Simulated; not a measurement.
# Cs2Au: a trial structure relaxed, part 2 of 3

Aim: relax Cs2Au from this start, Cu2Sb type (P4/nmm, No. 129), and see where it ends.

DFT PBE, scalar-relativistic, plane waves, PAW. The steps go on from the part before.

## Step 3: A loose first relaxation

input.yaml reads:

```yaml
crystal:
  lattice:
    - [5.0989988764, 0.0, 0.0]
    - [0.0, 5.0989988764, 0.0]
    - [0.0, 0.0, 7.7800606604]
  atoms:
    - { symbol: Cs, position: [0.0, 0.0, 0.0] }
    - { symbol: Cs, position: [0.5, 0.5, 0.0] }
    - { symbol: Cs, position: [0.0, 0.5, 0.27] }
    - { symbol: Cs, position: [0.5, 0.0, 0.73] }
    - { symbol: Au, position: [0.0, 0.5, 0.7] }
    - { symbol: Au, position: [0.5, 0.0, 0.3] }
basis:
  ecutwfc: 420
kpoints:
  mp_grid: { grid: [4, 4, 2] }
hamiltonian:
  xc: pbe
scf:
  occupations: { method: gaussian, width: 0.1 }
  lower_state_search: "off"
output:
  forces: true
  stress: true
  eigenvalues: true
relax:
  adjacent_minimum: "off"
  f_tol: 0.04
  max_steps: 70
  cell: { stress_tol: 0.4 }
```

The run is started by

```console
> dft run input.yaml --threads 1 --pin off --max-ram 2560MiB --backend cpu --events-out ev --progress --plain --runs-dir out
```

The program printed:

```text
Warning: RAYON_NUM_THREADS=1 ignored (pool sized by the plan → 1); use --threads N
Engine: dft, aarch64-unknown-linux-gnu
Pseudopotentials: kind: paw
Pseudopotential: Cs, paw, valence charge 9, recommended cutoff 420 eV (normal), Cs.paw
Pseudopotential: Au, paw, valence charge 19, recommended cutoff 420 eV (normal), Au.paw
Functional definition: PBE
  parameter kappa = 0.804
  parameter beta = 0.06672455060314922
  exchange = pbe_x(kappa = kappa, mu = beta*pi^2/3)
  correlation = pbe_c(beta = beta)
Crystal: 6 atoms, lattice volume = 202.280 Å³
Basis set: ecut = 420 eV, 3987 PW (Γ), exchange–correlation on 72×72×108 points (8 copies of the dense FFT grid, shifted against one another)
Bands: 45, of which v1, the nominal top of the filled ones, is band 37 counted from 1 (36 counted from 0)
Symmetry: 16 space group operations
Space group: P4/nmm (ITA 129), of the structure as read, at distance tolerance 5.9e-5 Å
k-points: 12 of 32
Non-local potential: Cs, projectors of the file, l = 0: 3, l = 1: 2, l = 2: 2, l = 3: 2
Non-local potential: Au, projectors of the file, l = 0: 3, l = 1: 2, l = 2: 2, l = 3: 1
PAW form: soft (Blöchl's): semilocal exchange-correlation on the pseudo side does not see the compensation charge
PAW one-centre angular grid: Cs, 194 points (default); XC on 64 Gauss nodes
PAW one-centre angular grid: Au, 590 points (default); XC on 64 Gauss nodes
Initial density: superposition of atomic densities (neutral atoms: chi_scale 0, normalization atom), corrected by the library's trained network
Initial wavefunctions: pseudopotential atomic-orbital guess
Functional: x = pbe(κ = 0.804, μ = 0.2195149727645171), c = pbe(β = 0.06672455060314922)
SCF iter   1: F=—  HF=-48979.226991 eV  |F-HF|=—  |Δ(HF+E_count)|=         —  Δρ=6.72e-3  dr2=5.36e-1  ethr=1.77e-3  ⟨swp⟩=10.6  Hψ=2642  notcnv=0
preconditioner: auto → LDOS  [metal: Δε(μ)=0.055 eV  Ē_g=8.597 eV  σ=0.100 eV  W_gap=0.30  n_scr=36 (ndim 8)  ℏωp=18.5 eV  f_vac=0.015  D(μ)=6.53/eV (n_scr^D=44)  β→1.0]
SCF iter   2: F=—  HF=-48979.159144 eV  |F-HF|=—  |Δ(HF+E_count)|=   6.78e-2  Δρ=6.03e-3  dr2=1.23e-1  ethr=7.25e-4  ⟨swp⟩=3.0  Hψ=1076  notcnv=0  defer=17
SCF iter   3: F=—  HF=-48979.139827 eV  |F-HF|=—  |Δ(HF+E_count)|=   1.93e-2  Δρ=1.75e-3  dr2=2.65e-2  ethr=1.66e-4  ⟨swp⟩=2.2  Hψ=986  notcnv=0  defer=17
SCF iter   4: F=—  HF=-48979.137332 eV  |F-HF|=—  |Δ(HF+E_count)|=   2.49e-3  Δρ=7.31e-4  dr2=5.56e-3  ethr=3.58e-5  ⟨swp⟩=2.0  Hψ=642  notcnv=0  defer=17
SCF iter   5: F=—  HF=-48979.136945 eV  |F-HF|=—  |Δ(HF+E_count)|=   3.87e-4  Δρ=5.52e-4  dr2=1.07e-3  ethr=7.51e-6  ⟨swp⟩=2.0  Hψ=747  notcnv=0  defer=17
SCF iter   6: F=—  HF=-48979.136852 eV  |F-HF|=—  |Δ(HF+E_count)|=   9.29e-5  Δρ=2.47e-4  dr2=1.44e-4  ethr=1.45e-6  ⟨swp⟩=2.2  Hψ=797  notcnv=0  defer=17
SCF iter   7: F=—  HF=-48979.136876 eV  |F-HF|=—  |Δ(HF+E_count)|=   2.37e-5  Δρ=6.62e-5  dr2=7.79e-6  ethr=1.95e-7  ⟨swp⟩=2.2  Hψ=827  notcnv=0  defer=17
SCF iter   8: F=—  HF=-48979.137027 eV  |F-HF|=—  |Δ(HF+E_count)|=   1.51e-4  Δρ=1.62e-5  dr2=4.10e-7  ethr=1.05e-8  ⟨swp⟩=2.0  Hψ=851  notcnv=0  defer=17
SCF iter   9: F=-48979.137027 eV  HF=-48979.137027 eV  |F-HF|=1.36e-8  |Δ(HF+E_count)|=   7.20e-7  Δρ=3.39e-6  dr2=4.83e-8  ethr=1.35e-10  ⟨swp⟩=11.8  Hψ=2484  notcnv=0
SCF 1 converged in 9 iterations: F = -48979.137027 eV  dr2 = 4.83e-8
relax step   1: F+E_penalty+E_count = -48979.13702722 eV  Δ(F+E_penalty+E_count) = +0.000e0 eV  max|allowed force component| = 2.390e0 eV/Å  Δτ_max = 0.0000 Å  P = +8.865 GPa  Ω = 202.280 Å³  (9 SCF iters, dr2 threshold 1.00e-7 eV, accepted)
Crystal: 6 atoms, lattice volume = 218.041 Å³
Basis set: ecut = 420 eV, 4267 PW (Γ), exchange–correlation on 72×72×108 points (8 copies of the dense FFT grid, shifted against one another)
Initial density: handed on by an earlier stage of this run
Initial wavefunctions: those handed on with the density
SCF iter   1: F=—  HF=-48981.165353 eV  |F-HF|=—  |Δ(HF+E_count)|=         —  Δρ=1.47e-2  dr2=3.11e0  ethr=3.10e-3  ⟨swp⟩=7.9  Hψ=1986  notcnv=0
preconditioner: auto → LDOS  [insulator: Δε(μ)=0.116 eV  Ē_g=8.669 eV  σ=0.100 eV  W_gap=0.53  n_scr=36 (ndim 8)  ℏωp=17.8 eV  f_vac=0.014  D(μ)=4.04/eV (n_scr^D=20)  ε∞_Penn≈5.2  β→1.0]
SCF iter   2: F=—  HF=-48980.944059 eV  |F-HF|=—  |Δ(HF+E_count)|=   2.21e-1  Δρ=2.07e-2  dr2=1.75e0  ethr=3.10e-3  ⟨swp⟩=3.3  Hψ=1127  notcnv=0  defer=23
SCF iter   3: F=—  HF=-48980.585972 eV  |F-HF|=—  |Δ(HF+E_count)|=   3.58e-1  Δρ=3.67e-3  dr2=5.66e-2  ethr=2.37e-3  ⟨swp⟩=2.1  Hψ=866  notcnv=0  defer=23
SCF iter   4: F=—  HF=-48980.580688 eV  |F-HF|=—  |Δ(HF+E_count)|=   5.28e-3  Δρ=2.56e-3  dr2=4.52e-2  ethr=7.65e-5  ⟨swp⟩=2.1  Hψ=941  notcnv=0  defer=23
SCF iter   5: F=—  HF=-48980.572537 eV  |F-HF|=—  |Δ(HF+E_count)|=   8.15e-3  Δρ=8.11e-4  dr2=2.20e-3  ethr=6.10e-5  ⟨swp⟩=2.0  Hψ=673  notcnv=0  defer=23
SCF iter   6: F=—  HF=-48980.573109 eV  |F-HF|=—  |Δ(HF+E_count)|=   5.71e-4  Δρ=2.99e-4  dr2=4.48e-4  ethr=2.97e-6  ⟨swp⟩=2.0  Hψ=819  notcnv=0  defer=23
SCF iter   7: F=—  HF=-48980.573295 eV  |F-HF|=—  |Δ(HF+E_count)|=   1.87e-4  Δρ=9.75e-5  dr2=3.56e-5  ethr=6.05e-7  ⟨swp⟩=2.0  Hψ=759  notcnv=0  defer=23
SCF iter   8: F=—  HF=-48980.573319 eV  |F-HF|=—  |Δ(HF+E_count)|=   2.38e-5  Δρ=3.14e-5  dr2=4.75e-6  ethr=4.82e-8  ⟨swp⟩=2.1  Hψ=833  notcnv=0  defer=23
SCF iter   9: F=-48980.573321 eV  HF=-48980.573321 eV  |F-HF|=1.20e-8  |Δ(HF+E_count)|=   1.98e-6  Δρ=1.03e-5  dr2=4.55e-7  ethr=8.11e-10  ⟨swp⟩=11.1  Hψ=2747  notcnv=0
SCF 2 converged in 9 iterations: F = -48980.573321 eV  dr2 = 4.55e-7
relax step   2: F+E_penalty+E_count = -48980.57332105 eV  Δ(F+E_penalty+E_count) = -1.436e0 eV  max|allowed force component| = 1.316e0 eV/Å  Δτ_max = 0.1974 Å  P = +5.548 GPa  Ω = 218.041 Å³  energy of the carried Pulay correction = -1.011e-3 eV  (9 SCF iters, dr2 threshold 6.00e-7 eV, accepted)
Crystal: 6 atoms, lattice volume = 241.657 Å³
Basis set: ecut = 420 eV, 4723 PW (Γ), exchange–correlation on 72×72×108 points (8 copies of the dense FFT grid, shifted against one another)
SCF iter   1: F=—  HF=-48982.957550 eV  |F-HF|=—  |Δ(HF+E_count)|=         —  Δρ=2.43e-2  dr2=6.47e0  ethr=3.10e-3  ⟨swp⟩=8.3  Hψ=2318  notcnv=0
preconditioner: auto → LDOS  [metal: Δε(μ)=0.032 eV  Ē_g=8.544 eV  σ=0.100 eV  W_gap=0.18  n_scr=44 (ndim 8)  ℏωp=16.9 eV  f_vac=0.023  D(μ)=8.89/eV (n_scr^D=66)  β→1.0]
SCF iter   2: F=—  HF=-48982.462799 eV  |F-HF|=—  |Δ(HF+E_count)|=   4.95e-1  Δρ=2.79e-2  dr2=3.14e0  ethr=3.10e-3  ⟨swp⟩=3.0  Hψ=1186  notcnv=0  defer=29
SCF iter   3: F=—  HF=-48981.728465 eV  |F-HF|=—  |Δ(HF+E_count)|=   7.34e-1  Δρ=5.08e-3  dr2=1.83e-1  ethr=3.10e-3  ⟨swp⟩=2.4  Hψ=895  notcnv=0  defer=23
SCF iter   4: F=—  HF=-48981.721199 eV  |F-HF|=—  |Δ(HF+E_count)|=   7.27e-3  Δρ=5.01e-3  dr2=1.33e-1  ethr=2.47e-4  ⟨swp⟩=2.0  Hψ=1007  notcnv=0  defer=23
SCF iter   5: F=—  HF=-48981.694319 eV  |F-HF|=—  |Δ(HF+E_count)|=   2.69e-2  Δρ=1.15e-3  dr2=7.38e-3  ethr=1.80e-4  ⟨swp⟩=2.0  Hψ=761  notcnv=0  defer=23
SCF iter   6: F=—  HF=-48981.695590 eV  |F-HF|=—  |Δ(HF+E_count)|=   1.27e-3  Δρ=3.12e-4  dr2=3.62e-4  ethr=9.98e-6  ⟨swp⟩=2.0  Hψ=816  notcnv=0  defer=23
SCF iter   7: F=—  HF=-48981.695848 eV  |F-HF|=—  |Δ(HF+E_count)|=   2.58e-4  Δρ=1.11e-4  dr2=5.07e-5  ethr=4.90e-7  ⟨swp⟩=2.0  Hψ=945  notcnv=0  defer=23
SCF iter   8: F=—  HF=-48981.695875 eV  |F-HF|=—  |Δ(HF+E_count)|=   2.70e-5  Δρ=3.03e-5  dr2=3.35e-6  ethr=6.84e-8  ⟨swp⟩=2.1  Hψ=843  notcnv=0  defer=23
SCF iter   9: F=-48981.695877 eV  HF=-48981.695877 eV  |F-HF|=1.39e-7  |Δ(HF+E_count)|=   1.93e-6  Δρ=1.02e-5  dr2=3.89e-7  ethr=8.11e-10  ⟨swp⟩=14.2  Hψ=3034  notcnv=0
SCF 3 converged in 9 iterations: F = -48981.695877 eV  dr2 = 3.89e-7
relax step   3: F+E_penalty+E_count = -48981.69587706 eV  Δ(F+E_penalty+E_count) = -1.123e0 eV  max|allowed force component| = 6.887e-1 eV/Å  Δτ_max = 0.1976 Å  P = +3.061 GPa  Ω = 241.657 Å³  energy of the carried Pulay correction = -2.391e-3 eV  (9 SCF iters, dr2 threshold 6.00e-7 eV, accepted)
[... from here on, the SCF cycles and remarks between the steps are left out ...]
relax step   4: F+E_penalty+E_count = -48982.32777399 eV  Δ(F+E_penalty+E_count) = -6.319e-1 eV  max|allowed force component| = 3.480e-1 eV/Å  Δτ_max = 0.1820 Å  P = +1.584 GPa  Ω = 266.557 Å³  energy of the carried Pulay correction = -3.699e-3 eV  (10 SCF iters, dr2 threshold 6.00e-7 eV, accepted)
relax step   5: F+E_penalty+E_count = -48982.59318715 eV  Δ(F+E_penalty+E_count) = -2.654e-1 eV  max|allowed force component| = 1.200e-1 eV/Å  Δτ_max = 0.1605 Å  P = +0.421 GPa  Ω = 292.374 Å³  energy of the carried Pulay correction = -4.918e-3 eV  (10 SCF iters, dr2 threshold 6.00e-7 eV, accepted)
relax step   6: F+E_penalty+E_count = -48982.62021724 eV  Δ(F+E_penalty+E_count) = -2.703e-2 eV  max|allowed force component| = 1.508e-2 eV/Å  Δτ_max = 0.0792 Å  P = +0.009 GPa  Ω = 303.115 Å³  energy of the carried Pulay correction = -5.389e-3 eV  (9 SCF iters, dr2 threshold 6.00e-7 eV, accepted)
relax step   7: F+E_penalty+E_count = -48982.62191982 eV  Δ(F+E_penalty+E_count) = -1.703e-3 eV  max|allowed force component| = 3.005e-3 eV/Å  Δτ_max = 0.0100 Å  P = +0.017 GPa  Ω = 303.827 Å³  energy of the carried Pulay correction = -5.420e-3 eV  (9 SCF iters, accepted)
relax step   8: F+E_penalty+E_count = -48982.71068555 eV  Δ(F+E_penalty+E_count) = -8.877e-2 eV  max|allowed force component| = 1.477e-3 eV/Å  Δτ_max = 0.0000 Å  P = +0.588 GPa  Ω = 303.827 Å³  stress off target by 7.66e-1 GPa  SCF on the basis re-selected at this cell (its energy is not comparable with the rows above)  (10 SCF iters)
relax step   9: F+E_penalty+E_count = -48982.73039223 eV  Δ(F+E_penalty+E_count) = -1.971e-2 eV  max|allowed force component| = 1.152e-1 eV/Å  Δτ_max = 0.0808 Å  P = -0.186 GPa  Ω = 337.997 Å³  energy of the carried Pulay correction = -1.883e-3 eV  (9 SCF iters, dr2 threshold 6.00e-7 eV, accepted)
relax step  10: F+E_penalty+E_count = -48982.74934513 eV  Δ(F+E_penalty+E_count) = -1.895e-2 eV  max|allowed force component| = 8.777e-2 eV/Å  Δτ_max = 0.1502 Å  P = +0.017 GPa  Ω = 335.533 Å³  energy of the carried Pulay correction = -1.708e-3 eV  (10 SCF iters, dr2 threshold 6.00e-7 eV, accepted)
relax step  11: F+E_penalty+E_count = -48982.75730927 eV  Δ(F+E_penalty+E_count) = -7.964e-3 eV  max|allowed force component| = 7.275e-3 eV/Å  Δτ_max = 0.0638 Å  P = -0.016 GPa  Ω = 334.210 Å³  energy of the carried Pulay correction = -1.616e-3 eV  (8 SCF iters, dr2 threshold 4.82e-7 eV, accepted)
iter 1 solved again at ethr=1.64e-6 eV; its pass at ethr=3.10e-3 eV (dr2=1.21e-3 eV) is discarded
SCF iter   1: F=—  HF=-48982.748126 eV  |F-HF|=—  |Δ(HF+E_count)|=         —  Δρ=2.56e-4  dr2=2.17e-5  ethr=1.64e-6  ⟨swp⟩=3.1  Hψ=3756  notcnv=0
preconditioner: auto → LDOS  [metal: Δε(μ)=0.111 eV  Ē_g=7.945 eV  σ=0.100 eV  W_gap=0.50  n_scr=50 (ndim 8)  ℏωp=14.4 eV  f_vac=0.045  D(μ)=8.11/eV (n_scr^D=46)  β→1.0]
SCF iter   2: F=—  HF=-48982.758242 eV  |F-HF|=—  |Δ(HF+E_count)|=   1.01e-2  Δρ=2.06e-5  dr2=3.71e-6  ethr=2.93e-8  ⟨swp⟩=2.8  Hψ=1005  notcnv=0
SCF iter   3: F=—  HF=-48982.758227 eV  |F-HF|=—  |Δ(HF+E_count)|=   1.50e-5  Δρ=1.65e-5  dr2=1.59e-6  ethr=5.01e-9  ⟨swp⟩=2.6  Hψ=815  notcnv=0
SCF iter   4: F=—  HF=-48982.758225 eV  |F-HF|=—  |Δ(HF+E_count)|=   2.05e-6  Δρ=1.02e-5  dr2=7.59e-7  ethr=2.15e-9  ⟨swp⟩=2.1  Hψ=934  notcnv=0
SCF iter   5: F=—  HF=-48982.758230 eV  |F-HF|=—  |Δ(HF+E_count)|=   4.67e-6  Δρ=4.33e-6  dr2=1.98e-7  ethr=1.03e-9  ⟨swp⟩=2.0  Hψ=698  notcnv=0
SCF iter   6: F=—  HF=-48982.758231 eV  |F-HF|=—  |Δ(HF+E_count)|=   9.08e-7  Δρ=1.56e-6  dr2=5.14e-8  ethr=2.67e-10  ⟨swp⟩=2.2  Hψ=768  notcnv=0
SCF iter   7: F=—  HF=-48982.758231 eV  |F-HF|=—  |Δ(HF+E_count)|=   2.06e-8  Δρ=1.03e-6  dr2=9.83e-9  ethr=6.95e-11  ⟨swp⟩=2.0  Hψ=698  notcnv=0
SCF iter   8: F=-48982.758231 eV  HF=-48982.758231 eV  |F-HF|=3.30e-9  |Δ(HF+E_count)|=   6.43e-8  Δρ=3.33e-7  dr2=1.14e-9  ethr=5.19e-12  ⟨swp⟩=8.7  Hψ=2245  notcnv=0
SCF 12 converged in 8 iterations: F = -48982.758231 eV  dr2 = 1.14e-9
relax step  12: F+E_penalty+E_count = -48982.75823075 eV  Δ(F+E_penalty+E_count) = -9.215e-4 eV  max|allowed force component| = 7.291e-3 eV/Å  Δτ_max = 0.0000 Å  P = -0.023 GPa  Ω = 334.210 Å³  stress off target by 3.82e-2 GPa  SCF on the basis re-selected at this cell (its energy is not comparable with the rows above)  (8 SCF iters)
basis re-selected at this cell: Δ(F+E_penalty+E_count) = -9.215e-4 eV, ΔP = -0.007 GPa vs the last step (what re-selecting the basis moved, of the pressure what is left beyond the Pulay correction that the steps carried, after the strain that the cell walked since its last selection, with what the two solves' SCF thresholds leave and, on support functions, any second-order correction that the steps lacked; it is no measure of the basis error at this ecutwfc). This SCF's stress stands 3.82e-2 GPa from its target on what of the cell is left free (relax.cell.stress_tol is 4.00e-1 GPa) and its largest allowed force component is 7.29e-3 eV/Å (relax.f_tol is 4.00e-2 eV/Å): within both
SCF converged after 8 iterations
Free energy (F): -48982.758231 eV
Harris-Foulkes:  -48982.758231 eV  (|F-HF|=3.30e-9)
Internal energy: -48982.717680 eV  (E = F + TS)
E sigma→0 (E₀):  -48982.737955 eV
Entropy (-TS):   -0.040551 eV (-6.759 meV/atom)
Fermi energy:    5.784222 eV
--- Per-component energies (eV) ---
  E_band       = -1185.245094
  E_kinetic    = 1782.286417
  E_local      = -8647.636609  (includes V_loc(G=0)·N_el)
  E_nonlocal   = 267.097495
  E_hartree    = 3638.407873
  E_xc         = -1151.758283
  E_vxc        = -1053.673214  (∫ρ·V_xc dr)
  E_paw        = -39681.450264  (= ΣΔE_a)
  E_vpaw       = -810.139395  (= ΣTr[D̂ρ^β])
  E_aug_tail   = 0.002837  (compensation charges beyond the density's cutoff)
  E_ewald      = -5189.667146
  E_smearing   = -0.040551  (= −TS)
  E_closure    = -0.000000  (closes the sum)
  Σ components = -48982.758231   (vs F -48982.758231, Δ=0.00e0)
--- Forces (eV/Å), atoms counted from 1 ---
  atom   1  Cs     0.00000000     0.00000000     0.00000000
  atom   2  Cs     0.00000000     0.00000000     0.00000000
  atom   3  Cs     0.00000000     0.00000000    -0.00729122
  atom   4  Cs     0.00000000     0.00000000     0.00729122
  atom   5  Au     0.00000000     0.00000000    -0.00143179
  atom   6  Au     0.00000000     0.00000000     0.00143179
  max |Σ_I F_I| component: 1.08e-18 eV/Å
--- Stress (GPa, compression-positive) ---
       -0.014737       0.000000       0.000000
        0.000000      -0.014737       0.000000
        0.000000       0.000000      -0.038161
  P = ⅓ Tr σ = -0.0225 GPa (-0.225 kbar)
--- Band table (eV; the first three rows and the last of 12) ---
  k-point 0: bands = ["-99.1732", "-99.1732", "-50.6345", "-50.6345", "-50.6093", "-50.6093", "-50.6093", "-50.6093", "-17.7467", "-17.7191", "-17.5420", "-17.4284", "-4.7360", "-4.7360", "-4.6983", "-4.6180", "-4.5948", "-4.5948", "-4.4679", "-4.4679", "-4.3122", "-4.2343", "-4.0652", "-4.0652", "2.0971", "2.1535", "2.2048", "2.2115", "2.2261", "2.2261", "2.2319", "2.2658", "2.2769", "2.2769", "2.3076", "2.8698", "5.5325", "6.2932", "6.6960", "6.6960", "6.8815", "7.4973", "7.7445", "7.9046", "8.1472"]
  k-point 1: bands = ["-99.1732", "-99.1732", "-50.6345", "-50.6345", "-50.6093", "-50.6093", "-50.6093", "-50.6093", "-17.7455", "-17.7204", "-17.5419", "-17.4284", "-4.7156", "-4.7156", "-4.7039", "-4.6346", "-4.6346", "-4.5620", "-4.4475", "-4.4475", "-4.3718", "-4.2344", "-4.0659", "-4.0659", "2.1727", "2.2037", "2.2224", "2.2249", "2.2249", "2.2384", "2.2592", "2.2716", "2.2716", "2.2981", "2.4136", "2.6447", "5.4139", "5.6401", "6.9782", "6.9782", "7.0302", "7.4457", "7.7209", "7.7209", "7.7592"]
  k-point 2: bands = ["-99.1732", "-99.1732", "-50.6345", "-50.6345", "-50.6093", "-50.6093", "-50.6093", "-50.6093", "-17.7421", "-17.7227", "-17.5254", "-17.4451", "-4.7318", "-4.6733", "-4.6697", "-4.6494", "-4.5519", "-4.5216", "-4.4935", "-4.4852", "-4.3135", "-4.2504", "-4.1855", "-4.1650", "2.1631", "2.1804", "2.2212", "2.2238", "2.2299", "2.2515", "2.2608", "2.2641", "2.2719", "2.3020", "2.3897", "2.9221", "5.7349", "6.2909", "6.4205", "6.7015", "6.7209", "7.6441", "7.6969", "8.0669", "8.1503"]
  k-point 11: bands = ["-99.1732", "-99.1732", "-50.6345", "-50.6345", "-50.6093", "-50.6093", "-50.6093", "-50.6093", "-17.7311", "-17.7311", "-17.4846", "-17.4846", "-4.8893", "-4.8893", "-4.7223", "-4.7223", "-4.5289", "-4.5289", "-4.4638", "-4.4638", "-4.2957", "-4.2957", "-3.9904", "-3.9904", "2.1911", "2.1911", "2.2195", "2.2195", "2.2334", "2.2334", "2.2433", "2.2433", "2.2960", "2.2960", "2.8926", "2.8926", "5.8822", "5.8822", "7.0113", "7.0113", "7.0340", "7.0340", "7.8069", "7.8069", "8.2013"]
--- Relaxed structure (10 steps of the walk, 10 accepted, 2 SCFs on fresh bases) ---
  F+E_penalty+E_count = -48982.75823075 eV   max|allowed force component| = 7.291e-3 eV/Å   (the final SCF, on the basis selected at the relaxed cell)
  cell:  # Å, volume = 334.2098 Å³
    - [5.9401566732702245, -1.0037503592442429e-33, 0.0]
    - [-1.2965108806904802e-33, 5.9401566732702245, 0.0]
    - [0.0, 0.0, 9.471599295206738]
  atoms:
    - { symbol: Cs, position: [6.172172783108202e-36, -1.1434503363128738e-36, -1.486469537704623e-19] }
    - { symbol: Cs, position: [0.5, 0.5, -1.486469537704623e-19] }
    - { symbol: Cs, position: [2.6311652900102703e-36, 0.5, 0.38363156802163706] }
    - { symbol: Cs, position: [0.5, -1.4385342940710112e-36, 0.6163684319783628] }
    - { symbol: Au, position: [-6.147582453294874e-37, 0.5, 0.7670292046609282] }
    - { symbol: Au, position: [0.5, 2.397557156785065e-36, 0.2329707953390718] }
```

Run time: 2.4 min. Hardware: 1 thread of Arm Neoverse V1, shared host; peak memory 0.57 GiB.

The steps of the relaxation:

```csv
step,E - E(step 1) (eV/cell),largest force component (eV/Å),pressure (GPa),volume (Å³)
1,0.0000,2.3904,8.86,202.28
2,-1.4363,1.3164,5.55,218.04
3,-2.5589,0.6887,3.06,241.66
4,-3.1907,0.3480,1.58,266.56
5,-3.4562,0.1200,0.42,292.37
6,-3.4832,0.0151,0.01,303.12
7,-3.4849,0.0030,0.02,303.83
8,-3.5737,0.0015,0.59,303.83
9,-3.5934,0.1152,-0.19,338.00
10,-3.6123,0.0878,0.02,335.53
11,-3.6203,0.0073,-0.02,334.21
12,-3.6212,0.0073,-0.02,334.21
```

Step 1 is the start. Steps 8, 12 each repeat the geometry before them on a plane-wave basis chosen anew, so the energy can jump there without any move.

|  | before | after | change |
| --- | --- | --- | --- |
| a (Å) | 5.099 | 5.940 | +16.5 % |
| b (Å) | 5.099 | 5.940 | +16.5 % |
| c (Å) | 7.780 | 9.472 | +21.7 % |
| volume (Å³/atom) | 33.71 | 55.70 | +65.2 % |
| shortest distance (Å) | 3.303 | 3.631 | +9.9 % |
| space group (0.01 Å) | P4/nmm | P4/nmm | same |

The run keeps the 16 symmetry operations of the start, so it could not have lowered the symmetry.

(Continued in part 3 of 3.)
